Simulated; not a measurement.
# Ca3Zr: a trial structure relaxed, part 2 of 3

Aim: relax Ca3Zr from this start, Cu3Au (L1_2) type (Pm-3m, No. 221), and see where it ends.

DFT PBE, scalar-relativistic, plane waves, PAW. The steps go on from the part before.

### Step 4. Full relaxation (candidate A)

File input.yaml:

```yaml
crystal:
  lattice:
    - [5.1298586483, 0.0, 0.0]
    - [0.0, 5.1298586483, 0.0]
    - [0.0, 0.0, 5.1298586483]
  atoms:
    - { symbol: Ca, position: [0.0, 0.5, 0.5] }
    - { symbol: Ca, position: [0.5, 0.0, 0.5] }
    - { symbol: Ca, position: [0.5, 0.5, 0.0] }
    - { symbol: Zr, position: [0.0, 0.0, 0.0] }
basis:
  ecutwfc: 420
kpoints:
  mp_grid: { grid: [10, 10, 10] }
hamiltonian:
  xc: pbe
scf:
  occupations: { method: gaussian, width: 0.1 }
output:
  forces: true
  stress: true
  eigenvalues: true
relax:
  adjacent_minimum: "off"
  f_tol: 0.01
  max_steps: 80
  cell: { stress_tol: 0.05 }
```

Started as:

```
> dft run input.yaml --threads 1 --pin off --max-ram 2560MiB --backend cpu --events-out ev --progress --plain --runs-dir out
```

The log of the run:

```text
Warning: RAYON_NUM_THREADS=1 ignored (pool sized by the plan → 1); use --threads N
Engine: dft, x86_64-unknown-linux-gnu
Pseudopotentials: kind: paw
Pseudopotential: Ca, paw, valence charge 10, recommended cutoff 420 eV (normal), Ca.paw
Pseudopotential: Zr, paw, valence charge 12, recommended cutoff 420 eV (normal), Zr.paw
Functional definition: PBE
  parameter kappa = 0.804
  parameter beta = 0.06672455060314922
  exchange = pbe_x(kappa = kappa, mu = beta*pi^2/3)
  correlation = pbe_c(beta = beta)
Crystal: 4 atoms, lattice volume = 134.995 Å³
Basis set: ecut = 420 eV, 2601 PW (Γ), exchange–correlation on 72×72×72 points (8 copies of the dense FFT grid, shifted against one another)
Bands: 26, of which v1, the nominal top of the filled ones, is band 21 counted from 1 (20 counted from 0)
Symmetry: 48 space group operations
Space group: Pm-3m (ITA 221), of the structure as read, at distance tolerance 5.1e-5 Å
k-points: 56 of 1000
Non-local potential: Ca, projectors of the file, l = 0: 3, l = 1: 2, l = 2: 2
Non-local potential: Zr, projectors of the file, l = 0: 3, l = 1: 2, l = 2: 2, l = 3: 2
PAW form: soft (Blöchl's): semilocal exchange-correlation on the pseudo side does not see the compensation charge
PAW one-centre angular grid: Ca, 110 points (default); XC on 64 Gauss nodes
PAW one-centre angular grid: Zr, 590 points (default); XC on 64 Gauss nodes
Initial density: superposition of atomic densities (neutral atoms: chi_scale 0, normalization atom), corrected by the library's trained network
Initial wavefunctions: pseudopotential atomic-orbital guess
Functional: x = pbe(κ = 0.804, μ = 0.2195149727645171), c = pbe(β = 0.06672455060314922)
SCF iter   1: F=—  HF=-9632.666378 eV  |F-HF|=—  |Δ(HF+E_count)|=         —  Δρ=3.03e-3  dr2=2.16e-2  ethr=1.77e-3  ⟨swp⟩=6.3  Hψ=7209  notcnv=0
preconditioner: auto → Kerker (q_TF=auto, 2.246 Å⁻¹)  [metal: Δε(μ)=0.004 eV  Ē_g=1.905 eV  σ=0.100 eV  W_gap=0.02  n_scr=26 (ndim 8)  ℏωp=10.1 eV  f_vac=0.000  D(μ)=12.50/eV (n_scr^D=170)]
SCF iter   2: F=—  HF=-9632.666012 eV  |F-HF|=—  |Δ(HF+E_count)|=   3.66e-4  Δρ=1.31e-3  dr2=3.97e-3  ethr=5.14e-5  ⟨swp⟩=1.9  Hψ=2059  notcnv=0
SCF iter   3: F=—  HF=-9632.665862 eV  |F-HF|=—  |Δ(HF+E_count)|=   1.50e-4  Δρ=8.04e-4  dr2=1.25e-3  ethr=9.45e-6  ⟨swp⟩=1.9  Hψ=1630  notcnv=0
SCF iter   4: F=—  HF=-9632.665772 eV  |F-HF|=—  |Δ(HF+E_count)|=   8.95e-5  Δρ=2.86e-4  dr2=1.64e-4  ethr=2.98e-6  ⟨swp⟩=1.9  Hψ=1541  notcnv=0
SCF iter   5: F=—  HF=-9632.665751 eV  |F-HF|=—  |Δ(HF+E_count)|=   2.09e-5  Δρ=5.69e-5  dr2=8.22e-6  ethr=3.90e-7  ⟨swp⟩=2.0  Hψ=1860  notcnv=0
SCF iter   6: F=—  HF=-9632.665722 eV  |F-HF|=—  |Δ(HF+E_count)|=   2.96e-5  Δρ=9.80e-6  dr2=1.77e-7  ethr=1.96e-8  ⟨swp⟩=2.0  Hψ=2228  notcnv=0
SCF iter   7: F=-9632.665722 eV  HF=-9632.665722 eV  |F-HF|=1.95e-9  |Δ(HF+E_count)|=   5.83e-9  Δρ=1.83e-6  dr2=7.43e-9  ethr=2.38e-10  ⟨swp⟩=4.2  Hψ=4578  notcnv=0
SCF 1 converged in 7 iterations: F = -9632.665722 eV  dr2 = 7.43e-9
relax step   1: F+E_penalty+E_count = -9632.66572185 eV  Δ(F+E_penalty+E_count) = +0.000e0 eV  max|allowed force component| = 1.320e-28 eV/Å  Δτ_max = 0.0000 Å  P = +0.495 GPa  Ω = 134.995 Å³  (7 SCF iters, dr2 threshold 1.00e-7 eV, accepted)
Crystal: 4 atoms, lattice volume = 136.848 Å³
Basis set: ecut = 420 eV, 2721 PW (Γ), exchange–correlation on 72×72×72 points (8 copies of the dense FFT grid, shifted against one another)
Initial density: handed on by an earlier stage of this run
Initial wavefunctions: those handed on with the density
iter 1 solved again at ethr=1.84e-6 eV; its pass at ethr=3.10e-3 eV (dr2=7.71e-4 eV) is discarded
SCF iter   1: F=—  HF=-9632.669408 eV  |F-HF|=—  |Δ(HF+E_count)|=         —  Δρ=4.08e-4  dr2=8.60e-4  ethr=1.84e-6  ⟨swp⟩=2.0  Hψ=7840  notcnv=0
preconditioner: auto → Kerker (q_TF=auto, 2.241 Å⁻¹)  [metal: Δε(μ)=0.010 eV  Ē_g=1.902 eV  σ=0.100 eV  W_gap=0.05  n_scr=26 (ndim 8)  ℏωp=10.0 eV  f_vac=0.000  D(μ)=12.87/eV (n_scr^D=170)]
SCF iter   2: F=—  HF=-9632.669302 eV  |F-HF|=—  |Δ(HF+E_count)|=   1.05e-4  Δρ=1.56e-4  dr2=4.23e-5  ethr=1.84e-6  ⟨swp⟩=2.0  Hψ=1700  notcnv=0
SCF iter   3: F=—  HF=-9632.669261 eV  |F-HF|=—  |Δ(HF+E_count)|=   4.07e-5  Δρ=9.57e-5  dr2=1.49e-5  ethr=1.01e-7  ⟨swp⟩=1.7  Hψ=1581  notcnv=0
SCF iter   4: F=-9632.669261 eV  HF=-9632.669261 eV  |F-HF|=9.09e-8  |Δ(HF+E_count)|=   7.67e-7  Δρ=1.21e-5  dr2=2.99e-7  ethr=9.52e-10  ⟨swp⟩=3.6  Hψ=6946  notcnv=0
SCF 2 converged in 4 iterations: F = -9632.669261 eV  dr2 = 2.99e-7
relax step   2: F+E_penalty+E_count = -9632.66926056 eV  Δ(F+E_penalty+E_count) = -3.539e-3 eV  max|allowed force component| = 1.821e-29 eV/Å  Δτ_max = 0.0000 Å  P = +0.134 GPa  Ω = 136.848 Å³  energy of the carried Pulay correction = -8.018e-5 eV  (4 SCF iters, dr2 threshold 4.00e-7 eV, accepted)
Crystal: 4 atoms, lattice volume = 137.548 Å³
iter 1 solved again at ethr=2.82e-7 eV; its pass at ethr=3.10e-3 eV (dr2=1.19e-4 eV) is discarded
SCF iter   1: F=—  HF=-9632.669592 eV  |F-HF|=—  |Δ(HF+E_count)|=         —  Δρ=1.62e-4  dr2=1.32e-4  ethr=2.82e-7  ⟨swp⟩=2.1  Hψ=7741  notcnv=0
preconditioner: auto → Kerker (q_TF=auto, 2.239 Å⁻¹)  [metal: Δε(μ)=0.004 eV  Ē_g=1.897 eV  σ=0.100 eV  W_gap=0.02  n_scr=26 (ndim 8)  ℏωp=10.0 eV  f_vac=0.000  D(μ)=12.99/eV (n_scr^D=170)]
SCF iter   2: F=—  HF=-9632.669575 eV  |F-HF|=—  |Δ(HF+E_count)|=   1.69e-5  Δρ=6.31e-5  dr2=7.49e-6  ethr=2.82e-7  ⟨swp⟩=2.0  Hψ=1705  notcnv=0
SCF iter   3: F=—  HF=-9632.669530 eV  |F-HF|=—  |Δ(HF+E_count)|=   4.51e-5  Δρ=3.89e-5  dr2=2.63e-6  ethr=1.78e-8  ⟨swp⟩=1.7  Hψ=1574  notcnv=0
SCF iter   4: F=-9632.669530 eV  HF=-9632.669530 eV  |F-HF|=3.96e-9  |Δ(HF+E_count)|=   1.94e-7  Δρ=4.23e-6  dr2=2.87e-8  ethr=1.07e-10  ⟨swp⟩=3.1  Hψ=6357  notcnv=0
SCF 3 converged in 4 iterations: F = -9632.669530 eV  dr2 = 2.87e-8
relax step   3: F+E_penalty+E_count = -9632.66952969 eV  Δ(F+E_penalty+E_count) = -2.691e-4 eV  max|allowed force component| = 1.190e-29 eV/Å  Δτ_max = 0.0000 Å  P = +0.003 GPa  Ω = 137.548 Å³  energy of the carried Pulay correction = -1.102e-4 eV  (4 SCF iters, dr2 threshold 4.49e-8 eV, accepted)
Initial wavefunctions: pseudopotential atomic-orbital guess (no wavefunctions were taken with the density)
iter 1 solved again at ethr=1.52e-6 eV; its pass at ethr=3.10e-3 eV (dr2=6.37e-4 eV) is discarded
SCF iter   1: F=—  HF=-9632.669686 eV  |F-HF|=—  |Δ(HF+E_count)|=         —  Δρ=2.16e-5  dr2=9.21e-8  ethr=1.52e-6  ⟨swp⟩=2.6  Hψ=10618  notcnv=0
eigensolver tolerance schedule: the retry pair's looser diagonalisation over-reported the residual by 6916.59 of it (diagonalisation noise at an unbounded share of the residual, at the tolerance the schedule requests for it); recorded, not acted on — ethr = c·dr2/N_el stays at c = 1.0e-1
preconditioner: auto → Kerker (q_TF=auto, 2.239 Å⁻¹)  [metal: Δε(μ)=0.001 eV  Ē_g=1.897 eV  σ=0.100 eV  W_gap=0.01  n_scr=26 (ndim 8)  ℏωp=10.0 eV  f_vac=0.000  D(μ)=12.98/eV (n_scr^D=170)]
SCF iter   2: F=—  HF=-9632.669641 eV  |F-HF|=—  |Δ(HF+E_count)|=   4.56e-5  Δρ=1.07e-5  dr2=2.91e-8  ethr=2.19e-10  ⟨swp⟩=2.9  Hψ=2971  notcnv=0
SCF iter   3: F=—  HF=-9632.669641 eV  |F-HF|=—  |Δ(HF+E_count)|=   2.15e-7  Δρ=1.26e-6  dr2=3.02e-9  ethr=6.93e-11  ⟨swp⟩=2.2  Hψ=2023  notcnv=0
SCF iter   4: F=—  HF=-9632.669641 eV  |F-HF|=—  |Δ(HF+E_count)|=  1.78e-10  Δρ=6.22e-7  dr2=1.34e-9  ethr=7.20e-12  ⟨swp⟩=2.0  Hψ=1768  notcnv=0
SCF iter   5: F=—  HF=-9632.669641 eV  |F-HF|=—  |Δ(HF+E_count)|=  1.09e-11  Δρ=1.92e-7  dr2=7.81e-11  ethr=3.19e-12  ⟨swp⟩=1.9  Hψ=1606  notcnv=0
SCF iter   6: F=-9632.669641 eV  HF=-9632.669641 eV  |F-HF|=1.82e-12  |Δ(HF+E_count)|=  7.28e-12  Δρ=6.59e-8  dr2=5.05e-12  ethr=1.00e-12  ⟨swp⟩=4.0  Hψ=4880  notcnv=0
SCF 4 converged in 6 iterations: F = -9632.669641 eV  dr2 = 5.05e-12
relax step   4: F+E_penalty+E_count = -9632.66964092 eV  Δ(F+E_penalty+E_count) = -1.112e-4 eV  max|allowed force component| = 8.234e-30 eV/Å  Δτ_max = 0.0000 Å  P = +0.003 GPa  Ω = 137.548 Å³  stress off target by 3.35e-3 GPa  SCF on the basis re-selected at this cell (its energy is not comparable with the rows above)  (6 SCF iters)
basis re-selected at this cell: Δ(F+E_penalty+E_count) = -1.112e-4 eV, ΔP = +0.000 GPa vs the last step (what re-selecting the basis moved, of the pressure what is left beyond the Pulay correction that the steps carried, after the strain that the cell walked since its last selection, with what the two solves' SCF thresholds leave and, on support functions, any second-order correction that the steps lacked; it is no measure of the basis error at this ecutwfc). This SCF's stress stands 3.35e-3 GPa from its target on what of the cell is left free (relax.cell.stress_tol is 5.00e-2 GPa) and its largest allowed force component is 8.23e-30 eV/Å (relax.f_tol is 1.00e-2 eV/Å): within both
SCF converged after 6 iterations
Free energy (F): -9632.669641 eV
Harris-Foulkes:  -9632.669641 eV  (|F-HF|=1.82e-12)
Internal energy: -9632.604765 eV  (E = F + TS)
E sigma→0 (E₀):  -9632.637203 eV
Entropy (-TS):   -0.064876 eV (-16.219 meV/atom)
Fermi energy:    6.894408 eV
--- Per-component energies (eV) ---
  E_band       = -633.575164
  E_kinetic    = 1159.951869
  E_local      = -3183.001856  (includes V_loc(G=0)·N_el)
  E_nonlocal   = 273.676428
  E_hartree    = 1044.054329
  E_xc         = -568.362792
  E_vxc        = -697.784779  (∫ρ·V_xc dr)
  E_paw        = -5529.364254  (= ΣΔE_a)
  E_vpaw       = -274.525507  (= ΣTr[D̂ρ^β])
  E_aug_tail   = 0.000006  (compensation charges beyond the density's cutoff)
  E_ewald      = -2829.558497
  E_smearing   = -0.064876  (= −TS)
  E_closure    = 0.000000  (closes the sum)
  Σ components = -9632.669641   (vs F -9632.669641, Δ=0.00e0)
--- Forces (eV/Å), atoms counted from 1 ---
  atom   1  Ca     0.00000000     0.00000000     0.00000000
  atom   2  Ca    -0.00000000     0.00000000    -0.00000000
  atom   3  Ca     0.00000000     0.00000000    -0.00000000
  atom   4  Zr     0.00000000    -0.00000000     0.00000000
  max |Σ_I F_I| component: 1.25e-29 eV/Å
--- Stress (GPa, compression-positive) ---
        0.003346       0.000000       0.000000
        0.000000       0.003346       0.000000
        0.000000       0.000000       0.003346
  P = ⅓ Tr σ = 0.0033 GPa (0.033 kbar)
--- Band table (eV; the first three rows and the last of 56) ---
  k-point 0: bands = ["-42.5605", "-34.3463", "-34.3117", "-34.3117", "-20.5522", "-20.5522", "-20.5522", "-15.4634", "-15.4634", "-15.4634", "-15.3064", "-15.3064", "-15.3064", "-15.2663", "-15.2663", "-15.2663", "2.5650", "5.8100", "5.8100", "6.2401", "6.7422", "6.7422", "6.7422", "8.4933", "8.4933", "8.4933"]
  k-point 1: bands = ["-42.5605", "-34.3455", "-34.3124", "-34.3116", "-20.5523", "-20.5522", "-20.5522", "-15.4610", "-15.4610", "-15.4595", "-15.3073", "-15.3073", "-15.3068", "-15.2713", "-15.2680", "-15.2680", "2.6342", "5.7963", "5.8529", "6.2455", "6.7573", "6.7573", "6.7706", "8.4156", "8.4312", "8.4312"]
  k-point 2: bands = ["-42.5605", "-34.3434", "-34.3145", "-34.3116", "-20.5525", "-20.5520", "-20.5520", "-15.4544", "-15.4544", "-15.4480", "-15.3100", "-15.3100", "-15.3077", "-15.2857", "-15.2724", "-15.2724", "2.8383", "5.6378", "5.9715", "6.3515", "6.8003", "6.8003", "6.8509", "8.2749", "8.2814", "8.2814"]
  k-point 55: bands = ["-42.5604", "-34.3230", "-34.3230", "-34.3230", "-20.5545", "-20.5545", "-20.5545", "-15.5621", "-15.4058", "-15.4058", "-15.4058", "-15.3118", "-15.3118", "-15.2424", "-15.2424", "-15.2424", "5.5671", "5.5790", "5.5790", "5.5790", "7.1044", "7.1564", "7.1564", "7.1564", "7.9215", "7.9215"]
--- Relaxed structure (3 steps of the walk, 3 accepted, 1 SCFs on fresh bases) ---
  F+E_penalty+E_count = -9632.66964092 eV   max|allowed force component| = 8.234e-30 eV/Å   (the final SCF, on the basis selected at the relaxed cell)
  cell:  # Å, volume = 137.5484 Å³
    - [5.162005885016081, -1.2839532962581576e-34, -2.8888949165808538e-34]
    - [0.0, 5.162005885016081, 3.209883240645393e-35]
    - [-9.62964972193618e-35, 3.209883240645393e-35, 5.162005885016081]
  atoms:
    - { symbol: Ca, position: [-9.385882128678564e-35, 0.5, 0.5] }
    - { symbol: Ca, position: [0.5, 4.6929410643988934e-36, 0.5] }
    - { symbol: Ca, position: [0.5, 0.5, -1.5643136881116236e-36] }
    - { symbol: Zr, position: [3.4414901139175633e-35, -1.5643136881671112e-36, 4.692941064289345e-36] }
```

Run time: 20 s. Hardware: 1 thread of Intel Xeon 6975P-C (Granite Rapids), shared host; peak memory 0.52 GiB.

Relaxation path:

```
step  E - E(step 1) (eV/cell)  largest force component (eV/Å)  pressure (GPa)  volume (Å³)
   1                   0.0000                          0.0000            0.50       134.99
   2                  -0.0035                          0.0000            0.13       136.85
   3                  -0.0038                          0.0000            0.00       137.55
   4                  -0.0039                          0.0000            0.00       137.55
```

Step 1 is the start. Step 4 repeats the geometry before it on a plane-wave basis chosen anew for that cell, so its energy need not be comparable with the rows above.

|  | before | after | change |
| --- | --- | --- | --- |
| a (Å) | 5.130 | 5.162 | +0.6 % |
| b (Å) | 5.130 | 5.162 | +0.6 % |
| c (Å) | 5.130 | 5.162 | +0.6 % |
| volume (Å³/atom) | 33.75 | 34.39 | +1.9 % |
| shortest distance (Å) | 3.627 | 3.650 | +0.6 % |
| space group (0.01 Å) | Pm-3m | Pm-3m | same |

The run keeps the 48 symmetry operations of the start, so it could not have lowered the symmetry.

### Step 5. Changed: mixing.algorithm anderson, mixing.beta 0.2, n_extra_bands 8, accuracy low, ecutwfc left out

File input.yaml:

```yaml
crystal:
  lattice:
    - [5.162005885, 0.0, 0.0]
    - [0.0, 5.162005885, 0.0]
    - [0.0, 0.0, 5.162005885]
  atoms:
    - { symbol: Ca, position: [0.0, 0.5, 0.5] }
    - { symbol: Ca, position: [0.5, 0.0, 0.5] }
    - { symbol: Ca, position: [0.5, 0.5, 0.0] }
    - { symbol: Zr, position: [0.0, 0.0, 0.0] }
kpoints:
  mp_grid: { grid: [10, 10, 10] }
hamiltonian:
  xc: pbe
scf:
  occupations: { method: gaussian, width: 0.1 }
  mixing: { algorithm: anderson, beta: 0.2 }
  n_extra_bands: 8
output:
  forces: true
  eigenvalues: true
  stress: true
accuracy: low
```

Started as:

```
> dft run input.yaml --threads 1 --pin off --max-ram 2560MiB --backend cpu --events-out ev --progress --plain --runs-dir out
```

The log of the run, cut to the lines that bear on the results:

```text
Warning: RAYON_NUM_THREADS=1 ignored (pool sized by the plan → 1); use --threads N
scf.n_extra_bands = 8 over 21 filled bands (N_el = 42.0): the run solves 29 bands
[...]
[... 4 set-up lines as earlier in the session ...]
[...]
Crystal: 4 atoms, lattice volume = 137.548 Å³
[...]
--- Forces (eV/Å), atoms counted from 1 ---
  atom   1  Ca     0.00000000     0.00000000    -0.00000000
  atom   2  Ca    -0.00000000    -0.00000000     0.00000000
  atom   3  Ca     0.00000000     0.00000000     0.00000000
  atom   4  Zr    -0.00000000     0.00000000    -0.00000000
[...]
--- Stress (GPa, compression-positive) ---
        0.003344      -0.000000       0.000000
        0.000000       0.003344       0.000000
        0.000000       0.000000       0.003344
  P = ⅓ Tr σ = 0.0033 GPa (0.033 kbar)
--- Band table (eV; the first three rows and the last of 56) ---
[...]
```

It took 6.1 s on 1 thread of Intel Xeon 6975P-C (Granite Rapids), shared host; peak memory 0.5 GiB.

| run | ending | energy change | pressure (GPa) | gap (eV) | force (eV/Å) | cycles | time |
| --- | --- | --- | --- | --- | --- | --- | --- |
| step 4 | converged | 0 | 0.0 | 0.00 | 0.00 | - | 20 s |
| variant | converged | 0.0 meV/atom | 0.0 | 0.00 | 0.00 | 9 | 6.1 s |

The changed input (mixing, band count and accuracy level) leaves the energy the same to the digits printed.

### Step 6. Reference for the rattle test (candidate A)

File input.yaml:

```yaml
crystal:
  lattice:
    - [5.162005885, 0.0, 0.0]
    - [0.0, 5.162005885, 0.0]
    - [0.0, 0.0, 10.32401177]
  atoms:
    - { symbol: Ca, position: [1.0, 0.5, 0.25] }
    - { symbol: Ca, position: [0.0, 0.5, 0.75] }
    - { symbol: Ca, position: [0.5, 0.0, 0.25] }
    - { symbol: Ca, position: [0.5, 0.0, 0.75] }
    - { symbol: Ca, position: [0.5, 0.5, 0.5] }
    - { symbol: Ca, position: [0.5, 0.5, 0.0] }
    - { symbol: Zr, position: [0.0, 0.0, 0.0] }
    - { symbol: Zr, position: [0.0, 1.0, 0.5] }
basis:
  ecutwfc: 420
kpoints:
  mp_grid: { grid: [6, 6, 4] }
hamiltonian:
  xc: pbe
scf:
  occupations: { method: gaussian, width: 0.1 }
output:
  forces: true
  stress: true
  eigenvalues: true
```

Started as:

```
> dft run input.yaml --threads 1 --pin off --max-ram 2560MiB --backend cpu --events-out ev --progress --plain --runs-dir out
```

The log of the run, cut to the lines that bear on the results:

```text
Warning: RAYON_NUM_THREADS=1 ignored (pool sized by the plan → 1); use --threads N
[...]
[... 4 set-up lines as earlier in the session ...]
[...]
Crystal: 8 atoms, lattice volume = 275.097 Å³
[...]
  atom   5  Ca     0.00000000     0.00000000    -0.00000000
  atom   6  Ca     0.00000000     0.00000000     0.00000000
  atom   7  Zr     0.00000000     0.00000000     0.00000000
  atom   8  Zr    -0.00000000     0.00000000     0.00000000
[...]
--- Stress (GPa, compression-positive) ---
       -0.013798      -0.000000       0.000000
        0.000000      -0.013798       0.000000
        0.000000       0.000000       0.011564
  P = ⅓ Tr σ = -0.0053 GPa (-0.053 kbar)
--- Band table (eV; the first three rows and the last of 30) ---
[...]
```

Run time: 11 s. Hardware: 1 thread of Intel Xeon 6975P-C (Granite Rapids), shared host; peak memory 0.66 GiB.

The cell is 2 times the relaxed one, so that distortions of longer period can show.

(Part 2 of 3 ends here.)
